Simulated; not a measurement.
# 64-atom supercell of rocksalt MgS, part 2 of 3

unnamed code, PAW.

## Step 3: HSE06 single point

File in.yaml:

```yaml
crystal:
  lattice:
    - [10.363961, 0.000000, 0.000000]
    - [0.000000, 10.363961, 0.000000]
    - [0.000000, 0.000000, 10.363961]
  atoms:
    - { symbol: S, position: [0.250000, 0.000000, 0.000000] }
    - { symbol: S, position: [0.250000, 0.000000, 0.500000] }
    - { symbol: S, position: [0.250000, 0.500000, 0.000000] }
    - { symbol: S, position: [0.250000, 0.500000, 0.500000] }
    - { symbol: S, position: [0.750000, 0.000000, 0.000000] }
    - { symbol: S, position: [0.750000, 0.000000, 0.500000] }
    - { symbol: S, position: [0.750000, 0.500000, 0.000000] }
    - { symbol: S, position: [0.750000, 0.500000, 0.500000] }
    - { symbol: S, position: [0.000000, 0.250000, 0.000000] }
    - { symbol: S, position: [0.000000, 0.250000, 0.500000] }
    - { symbol: S, position: [0.000000, 0.750000, 0.000000] }
    - { symbol: S, position: [0.000000, 0.750000, 0.500000] }
    - { symbol: S, position: [0.500000, 0.250000, 0.000000] }
    - { symbol: S, position: [0.500000, 0.250000, 0.500000] }
    - { symbol: S, position: [0.500000, 0.750000, 0.000000] }
    - { symbol: S, position: [0.500000, 0.750000, 0.500000] }
    - { symbol: S, position: [0.000000, 0.000000, 0.250000] }
    - { symbol: S, position: [0.000000, 0.000000, 0.750000] }
    - { symbol: S, position: [0.000000, 0.500000, 0.250000] }
    - { symbol: S, position: [0.000000, 0.500000, 0.750000] }
    - { symbol: S, position: [0.500000, 0.000000, 0.250000] }
    - { symbol: S, position: [0.500000, 0.000000, 0.750000] }
    - { symbol: S, position: [0.500000, 0.500000, 0.250000] }
    - { symbol: S, position: [0.500000, 0.500000, 0.750000] }
    - { symbol: S, position: [0.250000, 0.250000, 0.250000] }
    - { symbol: S, position: [0.250000, 0.250000, 0.750000] }
    - { symbol: S, position: [0.250000, 0.750000, 0.250000] }
    - { symbol: S, position: [0.250000, 0.750000, 0.750000] }
    - { symbol: S, position: [0.750000, 0.250000, 0.250000] }
    - { symbol: S, position: [0.750000, 0.250000, 0.750000] }
    - { symbol: S, position: [0.750000, 0.750000, 0.250000] }
    - { symbol: S, position: [0.750000, 0.750000, 0.750000] }
    - { symbol: Mg, position: [0.000000, 0.000000, 0.000000] }
    - { symbol: Mg, position: [0.000000, 0.000000, 0.500000] }
    - { symbol: Mg, position: [0.000000, 0.500000, 0.000000] }
    - { symbol: Mg, position: [0.000000, 0.500000, 0.500000] }
    - { symbol: Mg, position: [0.500000, 0.000000, 0.000000] }
    - { symbol: Mg, position: [0.500000, 0.000000, 0.500000] }
    - { symbol: Mg, position: [0.500000, 0.500000, 0.000000] }
    - { symbol: Mg, position: [0.500000, 0.500000, 0.500000] }
    - { symbol: Mg, position: [0.250000, 0.250000, 0.000000] }
    - { symbol: Mg, position: [0.250000, 0.250000, 0.500000] }
    - { symbol: Mg, position: [0.250000, 0.750000, 0.000000] }
    - { symbol: Mg, position: [0.250000, 0.750000, 0.500000] }
    - { symbol: Mg, position: [0.750000, 0.250000, 0.000000] }
    - { symbol: Mg, position: [0.750000, 0.250000, 0.500000] }
    - { symbol: Mg, position: [0.750000, 0.750000, 0.000000] }
    - { symbol: Mg, position: [0.750000, 0.750000, 0.500000] }
    - { symbol: Mg, position: [0.250000, 0.000000, 0.250000] }
    - { symbol: Mg, position: [0.250000, 0.000000, 0.750000] }
    - { symbol: Mg, position: [0.250000, 0.500000, 0.250000] }
    - { symbol: Mg, position: [0.250000, 0.500000, 0.750000] }
    - { symbol: Mg, position: [0.750000, 0.000000, 0.250000] }
    - { symbol: Mg, position: [0.750000, 0.000000, 0.750000] }
    - { symbol: Mg, position: [0.750000, 0.500000, 0.250000] }
    - { symbol: Mg, position: [0.750000, 0.500000, 0.750000] }
    - { symbol: Mg, position: [0.000000, 0.250000, 0.250000] }
    - { symbol: Mg, position: [0.000000, 0.250000, 0.750000] }
    - { symbol: Mg, position: [0.000000, 0.750000, 0.250000] }
    - { symbol: Mg, position: [0.000000, 0.750000, 0.750000] }
    - { symbol: Mg, position: [0.500000, 0.250000, 0.250000] }
    - { symbol: Mg, position: [0.500000, 0.250000, 0.750000] }
    - { symbol: Mg, position: [0.500000, 0.750000, 0.250000] }
    - { symbol: Mg, position: [0.500000, 0.750000, 0.750000] }
kpoints:
  mp_grid: { grid: [1, 1, 1] }
hamiltonian:
  xc: hse06
scf:
  occupations: { method: fermi_dirac, width: 0.01 }
output:
  forces: true
  eigenvalues: true
  populations: true
  eigenstates: { kpoints: [[0, 0, 0]], e_range: [-6.0, 6.0], localisation: true }
```

Launch:

```sh
$ dft run in.yaml --threads 4 --pin off --max-ram 61750MiB --runs-dir r --events-out ev --progress --plain --backend cuda --devices 0, --max-vram 37GiB
```

Output:

```text
Pseudopotentials: kind: paw
Functional definition: HSE06
  parameter a = 0.25
  parameter omega = 0.11/bohr
  exchange = pbe_x - a*pbe_x_sr(omega) + a*exact_x_sr(omega)
  correlation = pbe_c
Crystal: 64 atoms, lattice volume = 1113.211 Å³
Basis set: ecut = 420 eV, 21823 PW (Γ), exchange–correlation on 144×144×144 points (8 copies of the dense FFT grid, shifted against one another)
Bands: 320, of which v1, the nominal top of the filled ones, is band 256 counted from 1 (255 counted from 0)
Symmetry: 1536 space group operations
Space group: Fm-3m (ITA 225), of the structure as read, at distance tolerance 1.0e-4 Å
k-points: 1
Non-local potential: S, projectors of the file, l = 0: 2, l = 1: 2, l = 2: 2
Non-local potential: Mg, projectors of the file, l = 0: 3, l = 1: 2, l = 2: 1
PAW form: soft (Blöchl's): semilocal exchange-correlation on the pseudo side does not see the compensation charge
PAW frozen core: S, regenerated for the run's functional, and the local potential with it (the file was generated under x = pbe(κ = 0.804, μ = 0.2195149727645171), c = pbe(β = 0.06672455060314922))
PAW frozen core: Mg, regenerated for the run's functional, and the local potential with it (the file was generated under x = pbe(κ = 0.804, μ = 0.2195149727645171), c = pbe(β = 0.06672455060314922))
PAW one-centre angular grid: S, 110 points (default); XC on 64 Gauss nodes
PAW one-centre angular grid: Mg, 110 points (default); XC on 96 Gauss nodes
Initial density: superposition of atomic densities (neutral atoms: chi_scale 0, normalization atom), corrected by the library's trained network
Initial wavefunctions: pseudopotential atomic-orbital guess
Functional: x = pbe(κ = 0.804, μ = 0.2195149727645171), c = pbe(β = 0.06672455060314922), warm-up for x = pbe(κ = 0.804, μ = 0.2195149727645171) + 0.25 (exact − pbe) at short range (hse, ω = 0.20786987370883472 Å⁻¹), c = pbe(β = 0.06672455060314922); HSE06 as pw.x's `hse` composes it (authors' and Libxc's form: `xc: wpbeh`)
SCF iter   1: F=—  HF=-90518.109918 eV  |F-HF|=—  |Δ(HF+E_count)|=         —  Δρ=4.83e-4  dr2=3.68e-3  ethr=1.77e-3  ⟨swp⟩=13.0  Hψ=1517  notcnv=0
preconditioner: auto → none  [insulator: Δε(μ)=2.796 eV  Ē_g=10.435 eV  σ=0.010 eV  W_gap=1.00  n_scr=250 (ndim 8)  ℏωp=17.8 eV  f_vac=0.000  D(μ)=0.00/eV (n_scr^D=0)]
iter 2 solved again at ethr=5.62e-8 eV; its pass at ethr=7.19e-7 eV (dr2=2.87e-4 eV) is discarded
SCF iter   2: F=-90518.110754 eV  HF=-90518.109652 eV  |F-HF|=1.10e-3  |Δ(HF+E_count)|=   2.65e-4  Δρ=2.12e-4  dr2=2.87e-4  ethr=5.62e-8  ⟨swp⟩=5.0  Hψ=1985  notcnv=0  defer=3
SCF 1 stopped early in 2 iterations: F = -90518.110754 eV  dr2 = 2.87e-4
Initial density: handed on by an earlier stage of this run
Initial wavefunctions: those handed on with the density
Functional: x = pbe(κ = 0.804, μ = 0.2195149727645171) + 0.25 (exact − pbe) at short range (hse, ω = 0.20786987370883472 Å⁻¹), c = pbe(β = 0.06672455060314922); HSE06 as pw.x's `hse` composes it (authors' and Libxc's form: `xc: wpbeh`)
Exchange kernel: α = 0.2500, screened, ω = 0.2079 Å⁻¹, Wigner–Seitz truncation, v(0) = 922.6517 eV·Å³, q-mesh 1×1×1, nearest image of the exchange supercell L = 10.36 Å, pair-density grid 48×48×48, without the augmentation charges, whose exchange is taken in its separable form (sized by the pseudopotential files, 72×72×72 at the most), smooth part of the exchange summed in real space on grids 56×5 [...]
Frozen-core exchange: fock
SCF iter   1: F=—  HF=-90551.268982 eV  |F-HF|=—  |Δ(HF+E_count)|=         —  Δρ=4.13e-3  dr2=9.13e-2  ethr=5.61e-7  ⟨swp⟩=8.0  Hψ=1551  notcnv=0
preconditioner: auto → none  [insulator: Δε(μ)=3.795 eV  Ē_g=11.977 eV  σ=0.010 eV  W_gap=1.00  n_scr=250 (ndim 8)  ℏωp=17.8 eV  f_vac=0.000  D(μ)=0.00/eV (n_scr^D=0)]
SCF iter   2: F=—  HF=-90551.217837 eV  |F-HF|=—  |Δ(HF+E_count)|=   5.11e-2  Δρ=1.57e-3  dr2=2.33e-2  ethr=5.61e-7  ⟨swp⟩=4.0  Hψ=981  notcnv=0
SCF iter   3: F=—  HF=-90551.212686 eV  |F-HF|=—  |Δ(HF+E_count)|=   5.15e-3  Δρ=2.11e-4  dr2=6.46e-3  ethr=5.61e-7  ⟨swp⟩=3.0  Hψ=922  notcnv=0
SCF iter   4: F=—  HF=-90551.285857 eV  |F-HF|=—  |Δ(HF+E_count)|=   7.32e-2  Δρ=3.74e-4  dr2=1.32e-3  ethr=5.93e-8  ⟨swp⟩=5.0  Hψ=1268  notcnv=0
SCF iter   5: F=—  HF=-90551.285316 eV  |F-HF|=—  |Δ(HF+E_count)|=   5.42e-4  Δρ=5.47e-5  dr2=1.01e-4  ethr=5.93e-8  ⟨swp⟩=3.0  Hψ=831  notcnv=0
SCF iter   6: F=-90551.286089 eV  HF=-90551.286103 eV  |F-HF|=1.44e-5  |Δ(HF+E_count)|=   7.88e-4  Δρ=4.29e-5  dr2=2.74e-5  ethr=5.89e-9  ⟨swp⟩=4.0  Hψ=923  notcnv=0
SCF 2 stopped early in 6 iterations: F = -90551.286089 eV  dr2 = 2.74e-5
hybrid outer 1: dexx = +7.978e-2 eV, tail = 4.90e-4 eV
SCF iter   1: F=—  HF=-90551.284386 eV  |F-HF|=—  |Δ(HF+E_count)|=         —  Δρ=2.53e-5  dr2=7.43e-6  ethr=4.78e-7  ⟨swp⟩=7.0  Hψ=655  notcnv=0
preconditioner: auto → none  [insulator: Δε(μ)=3.827 eV  Ē_g=11.990 eV  σ=0.010 eV  W_gap=1.00  n_scr=250 (ndim 8)  ℏωp=17.8 eV  f_vac=0.000  D(μ)=0.00/eV (n_scr^D=0)]
SCF iter   2: F=—  HF=-90551.284384 eV  |F-HF|=—  |Δ(HF+E_count)|=   1.42e-6  Δρ=5.71e-6  dr2=3.27e-7  ethr=1.40e-9  ⟨swp⟩=4.0  Hψ=923  notcnv=0
SCF iter   3: F=—  HF=-90551.284386 eV  |F-HF|=—  |Δ(HF+E_count)|=   1.69e-6  Δρ=3.86e-6  dr2=1.26e-7  ethr=2.06e-11  ⟨swp⟩=6.0  Hψ=1101  notcnv=0
SCF iter   4: F=-90551.284386 eV  HF=-90551.284386 eV  |F-HF|=6.26e-10  |Δ(HF+E_count)|=   8.30e-8  Δρ=3.45e-7  dr2=1.67e-9  ethr=2.06e-11  ⟨swp⟩=3.0  Hψ=815  notcnv=0
SCF 3 converged in 4 iterations: F = -90551.284386 eV  dr2 = 1.67e-9
  Residual-converged pass: ⟨swp⟩=2.0  Hψ=402  notcnv=0  max |occ|·‖R‖ = 6.1e-6 eV (tolerance 6.7e-6 eV)  dr2=1.68e-9  dr2_onsite=8.38e-10  max |Δocc| = 0.0e0
[... from here the SCF cycle lines were not kept, up to the last twenty ...]
hybrid outer 2: dexx = +1.494e-6 eV, tail = 4.63e-8 eV, Δε = 1.90e-3 eV (about 4.78e-5 eV left of the loop's levels)
NSCF: frozen V_eff on 1 k-points
hybrid SCF converged: 2 outer / 10 inner (+2 warm-up), last move |dexx| = 1.49e-6 eV, tail = 4.63e-8 eV
Stability not checked: this state was not tested for a lower state beside it, because the functional holds exact exchange (a hybrid, or Hartree-Fock), whose exchange loop this test does not read (fock_operator; see scf.lower_state_search)
Free energy (F): -90551.284386 eV
Harris-Foulkes:  -90551.284386 eV  (|F-HF|=6.26e-10)
Internal energy: -90551.284386 eV  (E = F + TS)
E sigma→0 (E₀):  -90551.284386 eV
Fermi energy:    7.798692 eV
--- Per-component energies (eV) ---
  E_band       = -11897.564378
  E_kinetic    = 5943.572469
  E_local      = -53112.242576  (includes V_loc(G=0)·N_el)
  E_nonlocal   = 3924.208797
  E_hartree    = 18925.343806
  E_xc         = -3303.901701
  E_vxc        = -3281.792315  (∫ρ·V_xc dr)
  E_exx        = -2017.183902  (= α·E_x^exact, valence–valence)
  E_paw        = -27369.885540  (= ΣΔE_a)
  E_vpaw       = 812.371280  (= ΣTr[D̂ρ^β])
  E_aug_tail   = -0.000104  (compensation charges beyond the density's cutoff)
  E_ewald      = -33537.092290
  E_core_change = -4.103347  (= ΣΔE_core)
  E_smearing   = -0.000000  (= −TS)
  E_closure    = 0.000001  (closes the sum)
  Σ components = -90551.284386   (vs F -90551.284386, Δ=0.00e0)
--- Forces (eV/Å), atoms counted from 1 ---
  atom   1  S      0.00000000     0.00000000    -0.00000000
  atom   2  S      0.00000000     0.00000000    -0.00000000
  atom   3  S     -0.00000000     0.00000000     0.00000000
  atom   4  S     -0.00000000     0.00000000     0.00000000
  atom   5  S     -0.00000000    -0.00000000    -0.00000000
  atom   6  S      0.00000000    -0.00000000     0.00000000
  atom   7  S     -0.00000000    -0.00000000     0.00000000
  atom   8  S     -0.00000000    -0.00000000     0.00000000
  atom   9  S     -0.00000000     0.00000000    -0.00000000
  atom  10  S     -0.00000000     0.00000000    -0.00000000
  atom  11  S     -0.00000000     0.00000000    -0.00000000
  atom  12  S     -0.00000000     0.00000000     0.00000000
  atom  13  S     -0.00000000    -0.00000000    -0.00000000
  atom  14  S     -0.00000000    -0.00000000    -0.00000000
  atom  15  S     -0.00000000    -0.00000000    -0.00000000
  atom  16  S     -0.00000000    -0.00000000    -0.00000000
  atom  17  S     -0.00000000     0.00000000    -0.00000000
  atom  18  S     -0.00000000     0.00000000    -0.00000000
  atom  19  S     -0.00000000     0.00000000    -0.00000000
  atom  20  S     -0.00000000     0.00000000    -0.00000000
  atom  21  S     -0.00000000    -0.00000000    -0.00000000
  atom  22  S     -0.00000000     0.00000000    -0.00000000
  atom  23  S     -0.00000000    -0.00000000    -0.00000000
  atom  24  S     -0.00000000    -0.00000000    -0.00000000
  atom  25  S      0.00000000     0.00000000    -0.00000000
  atom  26  S     -0.00000000     0.00000000     0.00000000
  atom  27  S     -0.00000000     0.00000000     0.00000000
  atom  28  S     -0.00000000     0.00000000     0.00000000
  atom  29  S      0.00000000     0.00000000     0.00000000
  atom  30  S      0.00000000    -0.00000000     0.00000000
  atom  31  S     -0.00000000    -0.00000000    -0.00000000
  atom  32  S     -0.00000000    -0.00000000     0.00000000
  atom  33  Mg    -0.00000000     0.00000000    -0.00000000
  atom  34  Mg    -0.00000000     0.00000000    -0.00000000
  atom  35  Mg    -0.00000000     0.00000000    -0.00000000
  atom  36  Mg    -0.00000000    -0.00000000    -0.00000000
  atom  37  Mg    -0.00000000     0.00000000    -0.00000000
  atom  38  Mg    -0.00000000     0.00000000     0.00000000
  atom  39  Mg    -0.00000000    -0.00000000    -0.00000000
  atom  40  Mg    -0.00000000    -0.00000000    -0.00000000
  atom  41  Mg    -0.00000000     0.00000000    -0.00000000
  atom  42  Mg    -0.00000000     0.00000000     0.00000000
  atom  43  Mg    -0.00000000     0.00000000    -0.00000000
  atom  44  Mg    -0.00000000     0.00000000     0.00000000
  atom  45  Mg    -0.00000000    -0.00000000    -0.00000000
  atom  46  Mg    -0.00000000    -0.00000000     0.00000000
  atom  47  Mg    -0.00000000     0.00000000    -0.00000000
  atom  48  Mg    -0.00000000     0.00000000     0.00000000
  atom  49  Mg    -0.00000000    -0.00000000     0.00000000
  atom  50  Mg    -0.00000000     0.00000000     0.00000000
  atom  51  Mg    -0.00000000     0.00000000     0.00000000
  atom  52  Mg    -0.00000000     0.00000000     0.00000000
  atom  53  Mg    -0.00000000    -0.00000000     0.00000000
  atom  54  Mg    -0.00000000     0.00000000    -0.00000000
  atom  55  Mg    -0.00000000    -0.00000000     0.00000000
  atom  56  Mg    -0.00000000    -0.00000000     0.00000000
  atom  57  Mg    -0.00000000    -0.00000000    -0.00000000
  atom  58  Mg    -0.00000000     0.00000000    -0.00000000
  atom  59  Mg    -0.00000000     0.00000000    -0.00000000
  atom  60  Mg    -0.00000000     0.00000000    -0.00000000
  atom  61  Mg    -0.00000000    -0.00000000    -0.00000000
  atom  62  Mg    -0.00000000    -0.00000000    -0.00000000
  atom  63  Mg    -0.00000000     0.00000000    -0.00000000
  atom  64  Mg    -0.00000000    -0.00000000    -0.00000000
  max |Σ_I F_I| component: 1.50e-22 eV/Å
--- Band table (eV) ---
  k-point 0: bands = ["-73.7553", "-73.7550", "-73.7550", "-73.7550", "-73.7550", "-73.7550", "-73.7550", "-73.7549", "-73.7549", "-73.7549", "-73.7549", "-73.7548", "-73.7548", "-73.7548", "-73.7548", "-73.7548", "-73.7548", "-73.7548", "-73.7548", "-73.7548", "-73.7548", "-73.7548", "-73.7548", "-73.7547", "-73.7547", "-73.7547", "-73.7547", "-73.7547", "-73.7547", "-73.7547", "-73.7547", "-73.7547", "-38.6596", "-38.6596", "-38.6596", "-38.6596", "-38.6591", "-38.6591", "-38.6591", "-38.6573", "-38.6573", "-38.6573", "-38.6573", "-38.6573", "-38.6573", "-38.6573", "-38.6573", "-38.6573", "-38.6573", "-38.6573", "-38.6573", "-38.6570", "-38.6570", "-38.6570", "-38.6570", "-38.6570", "-38.6570", "-38.6570", "-38.6570", "-38.6570", "-38.6570", "-38.6570", "-38.6570", "-38.6553", "-38.6553", "-38.6553", "-38.6553", "-38.6553", "-38.6553", "-38.6553", "-38.6553", "-38.6553", "-38.6553", "-38.6553", "-38.6553", "-38.6553", "-38.6553", "-38.6553", "-38.6553", "-38.6553", "-38.6553", "-38.6550", "-38.6550", "-38.6550", "-38.6550", "-38.6550", "-38.6550", "-38.6547", "-38.6547", "-38.6547", "-38.6547", "-38.6547", "-38.6547", "-38.6535", "-38.6535", "-38.6535", "-38.6535", "-38.6535", "-38.6535", "-38.6535", "-38.6535", "-38.6535", "-38.6535", "-38.6535", "-38.6535", "-38.6527", "-38.6527", "-38.6527", "-38.6527", "-38.6527", "-38.6527", "-38.6527", "-38.6527", "-38.6527", "-38.6527", "-38.6527", "-38.6527", "-38.6527", "-38.6527", "-38.6527", "-38.6527", "-38.6527", "-38.6527", "-38.6527", "-38.6527", "-38.6520", "-38.6520", "-38.6520", "-8.1403", "-7.3127", "-7.3127", "-7.3127", "-7.3127", "-7.3127", "-7.3127", "-6.7511", "-6.7511", "-6.7511", "-6.7511", "-6.7511", "-6.7511", "-6.7511", "-6.7511", "-6.7511", "-6.7511", "-6.7511", "-6.7511", "-6.6646", "-6.6646", "-6.6646", "-6.6646", "-6.2480", "-6.2480", "-6.2480", "-6.1965", "-6.1965", "-6.1965", "-6.1965", "-6.1965", "-6.1965", "0.5511", "0.5511", "0.5511", "0.5511", "1.2324", "1.2324", "1.2324", "1.8393", "1.8393", "1.8393", "1.8393", "1.8393", "1.8393", "1.8393", "1.8393", "1.8393", "1.8393", "1.8393", "1.8393", "2.3163", "2.3163", "2.3163", "2.3163", "2.3163", "2.3163", "2.3163", "2.3163", "2.3163", "2.3163", "2.3163", "2.3163", "3.1278", "3.1278", "3.1278", "3.1278", "3.1278", "3.1278", "3.3182", "3.3182", "3.3182", "3.3182", "3.3182", "3.3182", "3.3182", "3.3182", "3.3182", "3.3182", "3.3182", "3.3182", "3.3411", "3.3411", "3.3411", "3.3411", "3.3411", "3.3411", "4.0139", "4.0139", "4.0139", "4.0139", "4.0139", "4.0139", "4.8111", "4.8111", "4.8111", "4.8111", "4.8111", "4.8111", "4.8111", "4.8111", "4.8111", "4.8111", "4.8111", "4.8111", "5.1851", "5.1851", "5.1851", "5.1851", "5.1851", "5.1851", "5.1851", "5.1851", "5.1851", "5.1851", "5.1851", "5.1851", "5.2232", "5.2232", "5.2232", "5.2232", "5.2232", "5.2232", "5.2232", "5.2232", "5.8853", "5.8853", "5.8853", "9.7121", "9.7121", "9.7121", "10.8317", "11.1882", "11.1882", "11.1882", "11.4793", "11.4793", "11.4793", "11.4793", "12.0842", "12.0842", "12.0842", "12.0842", "12.0842", "12.0842", "12.3290", "12.3290", "12.3290", "12.3290", "12.3290", "12.3290", "12.4940", "12.4940", "12.4940", "12.4940", "12.4940", "12.4940", "12.6959", "12.6959", "12.6959", "12.6959", "12.6959", "12.6959", "12.6959", "12.6959", "12.6959", "12.6959", "12.6959", "12.6959", "13.9672", "13.9672", "13.9672", "13.9672", "13.9672", "13.9672", "13.9672", "13.9672", "14.8836", "14.8836", "14.8836", "14.8836", "14.8836", "14.8836", "14.8836", "14.8836", "14.8836", "14.8836", "14.8836", "14.8836", "14.9645", "14.9645", "14.9645"]
--- Löwdin populations: 64 sites ---
  site symbol       q [e]
     0      S      7.3300
     1      S      7.3300
     2      S      7.3300
     3      S      7.3300
     4      S      7.3300
     5      S      7.3300
     6      S      7.3300
     7      S      7.3300
     8      S      7.3300
     9      S      7.3300
    10      S      7.3300
    11      S      7.3300
    12      S      7.3300
    13      S      7.3300
    14      S      7.3300
    15      S      7.3300
    16      S      7.3300
    17      S      7.3300
    18      S      7.3300
    19      S      7.3300
    20      S      7.3300
    21      S      7.3300
    22      S      7.3300
    23      S      7.3300
    24      S      7.3300
    25      S      7.3300
    26      S      7.3300
    27      S      7.3300
    28      S      7.3300
    29      S      7.3300
    30      S      7.3300
    31      S      7.3300
    32     Mg      8.5395
    33     Mg      8.5395
    34     Mg      8.5395
    35     Mg      8.5395
    36     Mg      8.5395
    37     Mg      8.5395
    38     Mg      8.5395
    39     Mg      8.5395
    40     Mg      8.5395
    41     Mg      8.5395
    42     Mg      8.5395
    43     Mg      8.5395
    44     Mg      8.5395
    45     Mg      8.5395
    46     Mg      8.5395
    47     Mg      8.5395
    48     Mg      8.5395
    49     Mg      8.5395
    50     Mg      8.5395
    51     Mg      8.5395
    52     Mg      8.5395
    53     Mg      8.5395
    54     Mg      8.5395
    55     Mg      8.5395
    56     Mg      8.5395
    57     Mg      8.5395
    58     Mg      8.5395
    59     Mg      8.5395
    60     Mg      8.5395
    61     Mg      8.5395
    62     Mg      8.5395
    63     Mg      8.5395
  spilling = 0.008155 (of n_electrons = 512.000000)
```

It took 37 s on 1 × NVIDIA H100 80GB HBM3 with 4 threads of AMD EPYC 7R13, shared host; peak host memory 2.8 GiB.

At the Γ point alone the filled levels end at 5.885 eV and the empty ones begin at 9.712 eV, a spacing of 3.83 eV.

The states next to the gap (eigenstates.tsv), from the top filled level:

```
level (eV)  spin  filling  atoms sharing it  main element  its share  largest atom
      0.00  both     2.00              40.0             S       0.89             –
      0.00  both     2.00              40.0             S       0.89             –
      0.00  both     2.00              40.0             S       0.89             –
      3.83  both     0.00              32.7            Mg       0.68             –
      3.83  both     0.00              34.8            Mg       0.68             –
      3.83  both     0.00              45.1            Mg       0.68             –
```

The forces are under 0.005 eV/Å at this level too; no stress was asked, so this says nothing of the cell.

[end of part 2 of 3]
